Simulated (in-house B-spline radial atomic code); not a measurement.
**At⁷³⁺: excited configurations in jj coupling**

Wanted: excitation energies of At⁷³⁺ as differences of total energies (ΔSCF).

Program: in-house B-spline radial atomic code version 1. Level of theory: Dirac-Hartree-Fock, average of configuration, Fermi nucleus, basis-set limit. These are calculated values, not measurements, unless marked.

## Step 1: The atom as given

- element: astatine (Z = 85)
- charge: +73
- electrons: 12
- configuration: 1s2 2s2 2p6 3s2
- Hamiltonian: Dirac-Coulomb
- nucleus: Fermi, rms radius 5.539 fm

Settings, as recorded:

```ini
Z = 85
electrons = 12.0
configuration = 1s2 2s2 2p6 3s2
hamiltonian = dirac
method = hf
spin_polarised = False
nucleus = fermi
rms_radius = 5.539118752509976
mass_number = 210
atomic_mass = 209.987147423
speed_of_light = 137.035999084
```

This reference run was done before. Its total energy is -15857.821652 hartree, and its levels are (the highest eight at most):

| orbital | occupation | energy (eV) | <r> (bohr) |
| --- | --- | --- | --- |
| 1s1/2 | 2 | -103311.6 | 0.01527 |
| 2s1/2 | 2 | -24158.5 | 0.06264 |
| 2p1/2 | 2 | -23532.3 | 0.05126 |
| 2p3/2 | 4 | -20850.0 | 0.06014 |
| 3s1/2 | 2 | -9853.08 | 0.1524 |

## Step 2: Configuration 1s2 2s2 2p-1 2p+4 3s2 4d+1

In configurations, a minus sign after the shell means j = l − 1/2 and a plus sign j = l + 1/2; the count of electrons follows.

Changes to the settings of step 1:

```diff
@@ -2,3 +2,3 @@
 electrons = 12.0
-configuration = 1s2 2s2 2p6 3s2
+configuration = 1s2 2s2 2p-1 2p+4 3s2 4d+1
 hamiltonian = dirac
```

The program writes no log. Results of the run, from its result record (rounded, main fields):

```text
{
  "status": "converged",
  "iterations": 7,
  "energy [hartree]": {"total": -15169.5803963, "kinetic": 18608.9376075, "nuclear": -34629.4687045, "coulomb": 1000.20811198, "exact_exchange": -149.257411351},
  "breit [hartree]": {"gaunt": 20.75582, "retardation": -1.794347, "frequency_dependence": -0.5397763},
  "qed [hartree]": {"self_energy": 23.74805, "uehling": -5.34594, "wichmann_kroll": 0.2573605},
  "recoil [hartree]": 0.03099135,
  "total_with_corrections [hartree]": -15132.4682406,
  "orbitals [hartree, bohr; first row names the columns]": [
    ["name", "occ", "eps", "<r>"],
    ["1s1/2", 2.0, -3815.2759, 0.015262],
    ["2s1/2", 2.0, -897.32703, 0.062383],
    ["2p1/2", 1.0, -877.5992, 0.050937],
    ["2p3/2", 4.0, -776.94389, 0.059777],
    ["3s1/2", 2.0, -365.86533, 0.1514],
    ["4d5/2", 1.0, -176.31833, 0.27338]
  ],
  "sum_r [bohr^k]": {"-1": 407.4817, "1": 1.02152, "2": 0.1687951},
  "energy_minus_base [hartree]": 688.241255,
  "energy_minus_base_with_corrections [hartree]": 685.690567
}
```

Run time: 0.48 s. Hardware: 1 thread, shared host.

energy_minus_base is the energy less that of the reference run.

Radial density 4πr²n(r) and radial functions P(r) = rR(r):

| r (bohr) | 4πr²n | 2p3/2 | 4d5/2 |
| --- | --- | --- | --- |
| 0.00116 | 18.52 | 0.0228 | 0.0001 |
| 0.00165 | 29.65 | 0.0436 | 0.0002 |
| 0.00234 | 45.60 | 0.0824 | 0.0005 |
| 0.00334 | 67.11 | 0.1553 | 0.0013 |
| 0.00475 | 91.45 | 0.2861 | 0.0035 |
| 0.00677 | 112.7 | 0.5157 | 0.0092 |
| 0.00964 | 120.7 | 0.8961 | 0.0241 |
| 0.0137 | 109.9 | 1.4774 | 0.0603 |
| 0.0196 | 90.84 | 2.2888 | 0.1461 |
| 0.0279 | 91.89 | 3.1875 | 0.3257 |
| 0.0397 | 115.7 | 3.8552 | 0.6543 |
| 0.0565 | 112.5 | 3.8237 | 1.1240 |
| 0.0805 | 62.33 | 2.8612 | 1.4952 |
| 0.115 | 27.37 | 1.4255 | 1.1614 |
| 0.163 | 16.94 | 0.4132 | -0.2906 |
| 0.233 | 8.084 | 0.0516 | -1.9633 |
| 0.331 | 3.972 | 0.0021 | -1.9414 |
| 0.472 | 0.4873 | 0.0000 | -0.6963 |
| 0.672 | 0.005601 | 0.0000 | -0.0747 |
| 0.957 | 2.426e-06 | 0.0000 | -0.0016 |

On the record's full grid the radial density has clear maxima near r = 0.0096, 0.047 bohr.

X-ray form factor of the spherical density:

| sinθ/λ (1/Å) | f (electrons) |
| --- | --- |
| 0 | 12.000 |
| 0.1 | 11.988 |
| 0.2 | 11.951 |
| 0.3 | 11.890 |
| 0.4 | 11.806 |
| 0.6 | 11.578 |
| 0.8 | 11.282 |
| 1 | 10.938 |
| 1.4 | 10.181 |
| 1.8 | 9.428 |
| 2.5 | 8.268 |
| 4 | 6.292 |
| 6 | 4.331 |

## Step 3: Run with 1s2 2s2 2p6 3s1 7p-1

Changes to the settings of step 2:

```diff
@@ -2,3 +2,3 @@
 electrons = 12.0
-configuration = 1s2 2s2 2p-1 2p+4 3s2 4d+1
+configuration = 1s2 2s2 2p6 3s1 7p-1
 hamiltonian = dirac
```

Results of the run:

```text
{
  "status": "converged",
  "iterations": 7,
  "energy [hartree]": {"total": -15555.6149074, "kinetic": 19187.942465, "nuclear": -35647.7664835, "coulomb": 1069.28551041, "exact_exchange": -165.07639929},
  "breit [hartree]": {"gaunt": 23.07473, "retardation": -1.977052, "frequency_dependence": -0.5348278},
  "qed [hartree]": {"self_energy": 23.43459, "uehling": -5.28848, "wichmann_kroll": 0.2551991},
  "recoil [hartree]": 0.02994336,
  "total_with_corrections [hartree]": -15516.6208066,
  "orbitals [hartree, bohr; first row names the columns]": [
    ["name", "occ", "eps", "<r>"],
    ["1s1/2", 2.0, -3803.7346, 0.015273],
    ["2s1/2", 2.0, -893.47499, 0.062643],
    ["2p1/2", 2.0, -870.94953, 0.051214],
    ["2p3/2", 4.0, -772.16041, 0.060083],
    ["3s1/2", 1.0, -366.56828, 0.15189],
    ["7p1/2", 1.0, -59.877674, 0.91218]
  ],
  "sum_r [bohr^k]": {"-1": 419.4605, "1": 1.562657, "2": 0.9928139},
  "energy_minus_base [hartree]": 302.206744,
  "energy_minus_base_with_corrections [hartree]": 301.538001
}
```

Wall time 0.36 s (1 thread, shared host).

## Step 4: Run with 1s2 2s1 2p6 3s2 5s1

Changes to the settings of step 3:

```diff
@@ -2,3 +2,3 @@
 electrons = 12.0
-configuration = 1s2 2s2 2p6 3s1 7p-1
+configuration = 1s2 2s1 2p6 3s2 5s1
 hamiltonian = dirac
```

Results of the run:

```text
{
  "status": "converged",
  "iterations": 12,
  "energy [hartree]": {"total": -15092.5323349, "kinetic": 18534.1411938, "nuclear": -34481.6084689, "coulomb": 1002.6397024, "exact_exchange": -147.704762225},
  "breit [hartree]": {"gaunt": 21.92022, "retardation": -1.907477, "frequency_dependence": -0.5505909},
  "qed [hartree]": {"self_energy": 22.4422, "uehling": -5.065885, "wichmann_kroll": 0.2448056},
  "recoil [hartree]": 0.02862867,
  "total_with_corrections [hartree]": -15055.4204271,
  "orbitals [hartree, bohr; first row names the columns]": [
    ["name", "occ", "eps", "<r>"],
    ["1s1/2", 2.0, -3812.5866, 0.015274],
    ["2s1/2", 1.0, -896.07699, 0.063474],
    ["2p1/2", 2.0, -875.96208, 0.051026],
    ["2p3/2", 4.0, -776.35816, 0.059863],
    ["3s1/2", 2.0, -366.75182, 0.15132],
    ["5s1/2", 1.0, -125.48676, 0.45167]
  ],
  "sum_r [bohr^k]": {"-1": 405.7377, "1": 1.18983, "2": 0.311802},
  "energy_minus_base [hartree]": 765.289317,
  "energy_minus_base_with_corrections [hartree]": 762.73838
}
```

It took 0.52 s on 1 thread, shared host.

## Step 5: 1s2 2s2 2p6 3s1 7f-1

Changes to the settings of step 4:

```diff
@@ -2,3 +2,3 @@
 electrons = 12.0
-configuration = 1s2 2s1 2p6 3s2 5s1
+configuration = 1s2 2s2 2p6 3s1 7f-1
 hamiltonian = dirac
```

Results of the run:

```text
{
  "status": "converged",
  "iterations": 7,
  "energy [hartree]": {"total": -15552.2826822, "kinetic": 19178.6608818, "nuclear": -35635.0650657, "coulomb": 1069.12468721, "exact_exchange": -165.003185574},
  "breit [hartree]": {"gaunt": 23.03039, "retardation": -1.971108, "frequency_dependence": -0.5355891},
  "qed [hartree]": {"self_energy": 23.43071, "uehling": -5.287587, "wichmann_kroll": 0.2551471},
  "recoil [hartree]": 0.02998774,
  "total_with_corrections [hartree]": -15513.3307339,
  "orbitals [hartree, bohr; first row names the columns]": [
    ["name", "occ", "eps", "<r>"],
    ["1s1/2", 2.0, -3803.8365, 0.015273],
    ["2s1/2", 2.0, -893.46268, 0.06264],
    ["2p1/2", 2.0, -870.94134, 0.051213],
    ["2p3/2", 4.0, -772.15348, 0.060079],
    ["3s1/2", 1.0, -366.52077, 0.15189],
    ["7f5/2", 1.0, -56.545422, 0.89898]
  ],
  "sum_r [bohr^k]": {"-1": 419.3111, "1": 1.549434, "2": 0.9745178},
  "energy_minus_base [hartree]": 305.538969,
  "energy_minus_base_with_corrections [hartree]": 304.828074
}
```

It took 0.43 s on 1 thread, shared host.

## Step 6: 1s2 2s1 2p6 3s2 6g+1

Changes to the settings of step 5:

```diff
@@ -2,3 +2,3 @@
 electrons = 12.0
-configuration = 1s2 2s2 2p6 3s1 7f-1
+configuration = 1s2 2s1 2p6 3s2 6g+1
 hamiltonian = dirac
```

Results of the run:

```text
{
  "status": "converged",
  "iterations": 7,
  "energy [hartree]": {"total": -15046.561816, "kinetic": 18468.6231276, "nuclear": -34361.2740621, "coulomb": 993.438390906, "exact_exchange": -147.349272427},
  "breit [hartree]": {"gaunt": 21.84344, "retardation": -1.896317, "frequency_dependence": -0.5517262},
  "qed [hartree]": {"self_energy": 22.36188, "uehling": -5.048029, "wichmann_kroll": 0.2439836},
  "recoil [hartree]": 0.02851787,
  "total_with_corrections [hartree]": -15009.5800641,
  "orbitals [hartree, bohr; first row names the columns]": [
    ["name", "occ", "eps", "<r>"],
    ["1s1/2", 2.0, -3813.6414, 0.015273],
    ["2s1/2", 1.0, -899.94697, 0.062564],
    ["2p1/2", 2.0, -876.81422, 0.051017],
    ["2p3/2", 4.0, -777.17021, 0.059853],
    ["3s1/2", 2.0, -367.26811, 0.15129],
    ["6g9/2", 1.0, -76.397358, 0.59031]
  ],
  "sum_r [bohr^k]": {"-1": 404.3217, "1": 1.327434, "2": 0.4742042},
  "energy_minus_base [hartree]": 811.259836,
  "energy_minus_base_with_corrections [hartree]": 808.578744
}
```

It took 0.42 s on 1 thread, shared host.

## Step 7: All configurations in order

| net move | configuration | energy above the reference (eV) | with Breit, QED, recoil (eV) | largest <r> (bohr) |
| --- | --- | --- | --- | --- |
| 3s → 7p1/2 | 1s2 2s2 2p6 3s1 7p-1 | 8223.46 | 8205.27 | 0.912 |
| 3s → 7f5/2 | 1s2 2s2 2p6 3s1 7f-1 | 8314.14 | 8294.79 | 0.899 |
| 2p1/2 → 4d5/2 | 1s2 2s2 2p-1 2p+4 3s2 4d+1 | 18728.0 | 18658.6 | 0.273 |
| 2s → 5s | 1s2 2s1 2p6 3s2 5s1 | 20824.6 | 20755.2 | 0.452 |
| 2s → 6g9/2 | 1s2 2s1 2p6 3s2 6g+1 | 22075.5 | 22002.5 | 0.590 |

What this shows: The energies run from 8223.46 eV (3s → 7p1/2) to 22075.5 eV (2s → 6g9/2). 3 of them lie more than 2 % above the ionisation threshold that Koopmans' theorem gives (9853.08 eV), where such states can decay by emitting an electron. Two partly filled shells share a symmetry and can mix in the average, which may lower the energy, for: 2s → 5s. These are averages over configurations, without correlation, not spectroscopic levels.
